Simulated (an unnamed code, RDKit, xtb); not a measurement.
# CH10N2O2Si2: which of the isomers drawn lies lowest?, part 2 of 2

Which of a sample of isomers of CH10N2O2Si2 is the most stable in the gas at 298.15 K, and what are its properties? The sample is small against all isomers, and the most stable one of this formula need not be in it.

xtb, the unnamed code and PySCF; isolated molecules. The steps go on from the part before.

## Step 9: Last filter: a higher level

Single points at CCSD(T)/def2-SVP + MP2/def2-TZVPP - MP2/def2-SVP on the refined geometries decide the order.

c924a, CCSD(T)/def2-SVP:

Contents of input.yaml:

```yaml
crystal:
  periodic: [false, false, false]
  atoms:
    - {symbol: C, position_ang: [0.412208, 2.121494, -2.434006]}
    - {symbol: "N", position_ang: [-0.019159, -0.686884, -1.715167]}
    - {symbol: N, position_ang: [-2.936293, 2.431172, 1.570720]}
    - {symbol: O, position_ang: [-1.183463, 1.376112, -0.159921]}
    - {symbol: O, position_ang: [-1.982770, 3.991765, -0.514909]}
    - {symbol: Si, position_ang: [-0.759390, 0.868079, -1.704089]}
    - {symbol: Si, position_ang: [-1.579884, 2.800903, 0.578840]}
    - {symbol: H, position_ang: [0.657049, 1.888170, -3.481923]}
    - {symbol: H, position_ang: [1.355039, 2.154752, -1.862086]}
    - {symbol: H, position_ang: [-0.035179, 3.127629, -2.389872]}
    - {symbol: H, position_ang: [-2.024886, 0.740644, -2.486131]}
    - {symbol: H, position_ang: [0.919167, -0.795157, -1.340250]}
    - {symbol: H, position_ang: [-0.575977, -1.508536, -1.499539]}
    - {symbol: H, position_ang: [-0.385838, 3.359912, 1.262633]}
    - {symbol: H, position_ang: [-3.273661, 3.094778, 2.260991]}
    - {symbol: H, position_ang: [-3.040773, 1.477601, 1.903846]}
    - {symbol: H, position_ang: [-2.859570, 3.882216, -0.905650]}
basis:
  gaussian: {orbitals: def2-SVP}
magnetization: {spin_polarized: false, initial_magnetization: 0}
correlation: {method: ccsd_t, frozen_orbitals: {C: 1, O: 1, Si: 5, H: 0, "N": 1}}
```

On the command line:

```sh
dft run input.yaml --threads 4 --pin off --max-ram 7830MiB --events-out events.jsonl --progress --plain --runs-dir runs
```

What it wrote (excerpt; [...] marks lines left out):

```text
Warning: RAYON_NUM_THREADS=4 ignored (pool sized by the plan → 4); use --threads N
Functional definition: HF
  name "HF"
[...]
1541 factors; integrals over basis functions are off by at most 1.1e-3 eV
[...]
mean field -23945.83936559 eV, -879.9933656126 hartree, gradient 1.1e-6 eV, S^2 0.000000; 0 other end points of the search recorded, 0 dependent functions left out
15 core orbitals not correlated: weight in the atoms' cores, before any rotation towards them, 1.000 or more for the frozen orbitals, at most 0.000 for the correlated occupied ones
reference -23945.83936559 eV, -879.9933656126 hartree; 22, 22 occupied and 119, 119 virtual orbitals, 1541 factors
second order -28.47002404 eV of doubles, -0.00000000 eV of singles
cycle   1  -29.38164375 eV  change   -9.1e-1 eV  update   1.1e-1
[...]
cycle   9  -30.22311351 eV  change    4.6e-6 eV  update   1.4e-5
perturbative correction -0.73158565 eV, -0.0268852767 hartree
Total energy: -23976.79406475 eV, -881.1309298247 hartree
```

Wall time 50 s (4 threads of Arm Neoverse V1, shared host); peak memory 1.5 GiB.

## Step 10: c924a at MP2/def2-TZVPP

Contents of input.yaml:

```yaml
crystal:
  periodic: [false, false, false]
  atoms:
    - symbol: C
      position_ang: [0.412208, 2.121494, -2.434006]
    - symbol: N
      position_ang: [-0.019159, -0.686884, -1.715167]
    - symbol: "N"
      position_ang: [-2.936293, 2.431172, 1.570720]
    - symbol: O
      position_ang: [-1.183463, 1.376112, -0.159921]
    - symbol: O
      position_ang: [-1.982770, 3.991765, -0.514909]
    - symbol: Si
      position_ang: [-0.759390, 0.868079, -1.704089]
    - symbol: Si
      position_ang: [-1.579884, 2.800903, 0.578840]
    - symbol: H
      position_ang: [0.657049, 1.888170, -3.481923]
    - symbol: H
      position_ang: [1.355039, 2.154752, -1.862086]
    - symbol: H
      position_ang: [-0.035179, 3.127629, -2.389872]
    - symbol: H
      position_ang: [-2.024886, 0.740644, -2.486131]
    - symbol: H
      position_ang: [0.919167, -0.795157, -1.340250]
    - symbol: H
      position_ang: [-0.575977, -1.508536, -1.499539]
    - symbol: H
      position_ang: [-0.385838, 3.359912, 1.262633]
    - symbol: H
      position_ang: [-3.273661, 3.094778, 2.260991]
    - symbol: H
      position_ang: [-3.040773, 1.477601, 1.903846]
    - symbol: H
      position_ang: [-2.859570, 3.882216, -0.905650]
basis:
  gaussian: {orbitals: def2-TZVPP}
correlation: {method: mp2, frozen_orbitals: {C: 1, O: 1, Si: 5, H: 0, "N": 1}}
```

On the command line:

```sh
dft run input.yaml --threads 4 --pin off --max-ram 7830MiB --events-out events.jsonl --progress --plain --runs-dir runs
```

What it wrote:

```text
Warning: RAYON_NUM_THREADS=4 ignored (pool sized by the plan → 4); use --threads N
[... 2 set-up lines as earlier in the session ...]
  exchange = exact_x
  correlation = 0
2221 factors; integrals over basis functions are off by at most 1.1e-3 eV
mean field evaluation 1: about -23953.1715 eV, gradient 6.6e1 eV
mean field evaluation 2: about -23953.5260 eV, gradient 6.7e1 eV
mean field evaluation 4: about -23962.0140 eV, gradient 5.0e0 eV
mean field evaluation 8: about -23962.1176 eV, gradient 3.5e-1 eV
mean field evaluation 16: about -23962.1181 eV, gradient 1.6e-6 eV
mean field -23962.11811135 eV, -880.5915984852 hartree, gradient 1.6e-6 eV, S^2 0.000000; 0 other end points of the search recorded, 0 dependent functions left out
15 core orbitals not correlated: weight in the atoms' cores, before any rotation towards them, 1.000 or more for the frozen orbitals, at most 0.000 for the correlated occupied ones
reference -23962.11811135 eV, -880.5915984852 hartree; 22, 22 occupied and 342, 342 virtual orbitals, 2221 factors
second order -36.06399964 eV of doubles, -0.00000000 eV of singles
Total energy: -23998.18211099 eV, -881.9169260269 hartree
```

It took 13 s on 4 threads of Arm Neoverse V1, shared host; peak memory 1.4 GiB.

## Step 11: c874b at CCSD(T)/def2-SVP

Contents of input.yaml:

```yaml
basis:
  gaussian: {orbitals: def2-SVP}
crystal:
  periodic: [false, false, false]
  atoms:
    - {symbol: C, position_ang: [-0.104395, -0.390257, -1.615832]}
    - {symbol: "N", position_ang: [1.173352, -1.744194, 0.646741]}
    - {symbol: N, position_ang: [1.935800, 3.449489, 0.780241]}
    - {symbol: O, position_ang: [0.755718, 1.057323, 0.695615]}
    - {symbol: O, position_ang: [-0.187685, 3.072082, -0.952482]}
    - {symbol: Si, position_ang: [0.136768, -0.432647, 0.233869]}
    - {symbol: Si, position_ang: [0.420446, 2.668193, 0.544524]}
    - {symbol: H, position_ang: [-0.695008, 0.495714, -1.898991]}
    - {symbol: H, position_ang: [-0.615757, -1.292719, -1.985230]}
    - {symbol: H, position_ang: [0.869260, -0.317262, -2.130149]}
    - {symbol: H, position_ang: [-1.135650, -0.646468, 0.983100]}
    - {symbol: H, position_ang: [2.056432, -1.861979, 0.158364]}
    - {symbol: H, position_ang: [1.272561, -2.020012, 1.619115]}
    - {symbol: H, position_ang: [-0.684464, 3.040867, 1.464739]}
    - {symbol: H, position_ang: [1.986007, 4.458240, 0.883170]}
    - {symbol: H, position_ang: [2.622802, 2.992017, 1.371935]}
    - {symbol: H, position_ang: [0.477162, 3.079760, -1.653320]}
magnetization: {spin_polarized: false, initial_magnetization: 0}
correlation: {method: ccsd_t, frozen_orbitals: {C: 1, O: 1, Si: 5, H: 0, "N": 1}}
```

On the command line:

```sh
dft run input.yaml --threads 4 --pin off --max-ram 7830MiB --events-out events.jsonl --progress --plain --runs-dir runs
```

What it wrote (excerpt; [...] marks lines left out):

```text
Warning: RAYON_NUM_THREADS=4 ignored (pool sized by the plan → 4); use --threads N
[... 2 set-up lines as earlier in the session ...]
[...]
1541 factors; integrals over basis functions are off by at most 1.3e-3 eV
[...]
mean field -23945.84168338 eV, -879.9934507898 hartree, gradient 1.1e-6 eV, S^2 0.000000; 0 other end points of the search recorded, 0 dependent functions left out
15 core orbitals not correlated: weight in the atoms' cores, before any rotation towards them, 1.000 or more for the frozen orbitals, at most 0.000 for the correlated occupied ones
reference -23945.84168338 eV, -879.9934507898 hartree; 22, 22 occupied and 119, 119 virtual orbitals, 1541 factors
second order -28.46250878 eV of doubles, -0.00000000 eV of singles
cycle   1  -29.37542152 eV  change   -9.1e-1 eV  update   1.1e-1
[...]
cycle   9  -30.21705729 eV  change    4.7e-6 eV  update   1.3e-5
perturbative correction -0.73031084 eV, -0.0268384283 hartree
Total energy: -23976.78905151 eV, -881.1307455917 hartree
```

Wall time 50 s (4 threads of Arm Neoverse V1, shared host); peak memory 1.5 GiB.

## Step 12: Putting it together

Energies in kcal/mol from c924a; G adds the thermal terms to the CCSD(T)/def2-SVP + MP2/def2-TZVPP - MP2/def2-SVP energy. The columns left of the relaxed level are at the tight-binding geometries.

| label | SMILES | spin | GFN2-xTB | HF/STO-3G | r2SCAN-D4/def2-SVP | r2SCAN-D4/def2-SVP, relaxed | HF/def2-SVP | MP2/def2-SVP | CCSD(T)/def2-SVP + MP2/def2-TZVPP - MP2/def2-SVP | G | share at equilibrium | T1 |
| --- | --- | --- | --- | --- | --- | --- | --- | --- | --- | --- | --- | --- |
| c924a | C[Si@@H](N)O[Si@H](N)O | singlet | 0.0 | 0.0 | 0.0 | 0.0 | 0.0 | 0.0 | 0.0 | 0.0 | 79.2 % | 0.011 |
| c874b | C[Si@@H](N)O[Si@@H](N)O | singlet | 0.0 | -0.6 | -0.4 | 0.1 | -0.1 | 0.1 | 0.0 | 0.8 | 20.8 % | 0.011 |
| c571a | CO[Si](N)(N)O[SiH3] | singlet | 3.7 | 6.4 | 21.6 | 19.9 | 16.2 | 20.6 | 22.7 | 22.3 | < 0.1 % | 0.011 |

Lowest found: c924a, `C[Si@@H](N)O[Si@H](N)O`, a singlet. Bond lengths: C1–Si6 1.865 Å, N2–Si6 1.722 Å, O4–Si6 1.680 Å, N3–Si7 1.721 Å, O4–Si7 1.653 Å, O5–Si7 1.666 Å, C1–H8 1.101 Å, C1–H9 1.103 Å, C1–H10 1.102 Å, Si6–H11 1.493 Å, N2–H12 1.016 Å, N2–H13 1.016 Å, Si7–H14 1.485 Å, N3–H15 1.015 Å, N3–H16 1.015 Å, O5–H17 0.966 Å. Some angles: C1–Si6–N2 109.5°, C1–Si6–O4 108.4°, N2–Si6–O4 112.8°, Si6–O4–Si7 137.0°, N3–Si7–O4 105.2°, N3–Si7–O5 110.0°, O4–Si7–O5 112.4°, C1–Si6–H11 112.6°, N2–Si6–H11 106.5°, O4–Si6–H11 107.1°.

```xyz
17

C     0.4122    2.1215   -2.4340
N    -0.0192   -0.6869   -1.7152
N    -2.9363    2.4312    1.5707
O    -1.1835    1.3761   -0.1599
O    -1.9828    3.9918   -0.5149
Si   -0.7594    0.8681   -1.7041
Si   -1.5799    2.8009    0.5788
H     0.6570    1.8882   -3.4819
H     1.3550    2.1548   -1.8621
H    -0.0352    3.1276   -2.3899
H    -2.0249    0.7406   -2.4861
H     0.9192   -0.7952   -1.3402
H    -0.5760   -1.5085   -1.4995
H    -0.3858    3.3599    1.2626
H    -3.2737    3.0948    2.2610
H    -3.0408    1.4776    1.9038
H    -2.8596    3.8822   -0.9056
```

## Step 13: Results

The summary covers parts 1 to 2.

| quantity | value |
| --- | --- |
| lowest structure found | C[Si@@H](N)O[Si@H](N)O, singlet |
| next finalist | C[Si@@H](N)O[Si@@H](N)O, singlet, 0.8 kcal/mol higher in G |
| share at equilibrium, among the finalists | 79.2 % |
| funnel | 24 starts, 24 minima at GFN2-xTB, 9 screening runs, 3 relaxed, 3 ranked |

What this shows: The search ends on `C[Si@@H](N)O[Si@H](N)O`. The next finalist is drawn with the same bonds. At 0.8 kcal/mol the two aren't resolved. The thermal terms turn the order: in electronic energy alone `C[Si@@H](N)O[Si@@H](N)O` is lowest. They come from GFN2-xTB, so the order rests on a rough term. With modes this soft, harmonic terms can't settle so small a difference. HF/STO-3G, r2SCAN-D4/def2-SVP, r2SCAN-D4/def2-SVP, relaxed, HF/def2-SVP and MP2/def2-SVP already put its bonding pattern lowest among the structures in one piece; GFN2-xTB favours the singlet CO[Si@H](N)O[SiH2]N (c641d, not a finalist). 8 minima inside the window were never screened. Lowest found is not proven lowest: the search is finite, and each finalist counts with one conformer. Only 6 drawn patterns were tried, so whole families of isomers are missing, and the result ranks this sample alone. The lowest isomer need not be the one that is made and kept in a bottle, which depends on barriers.
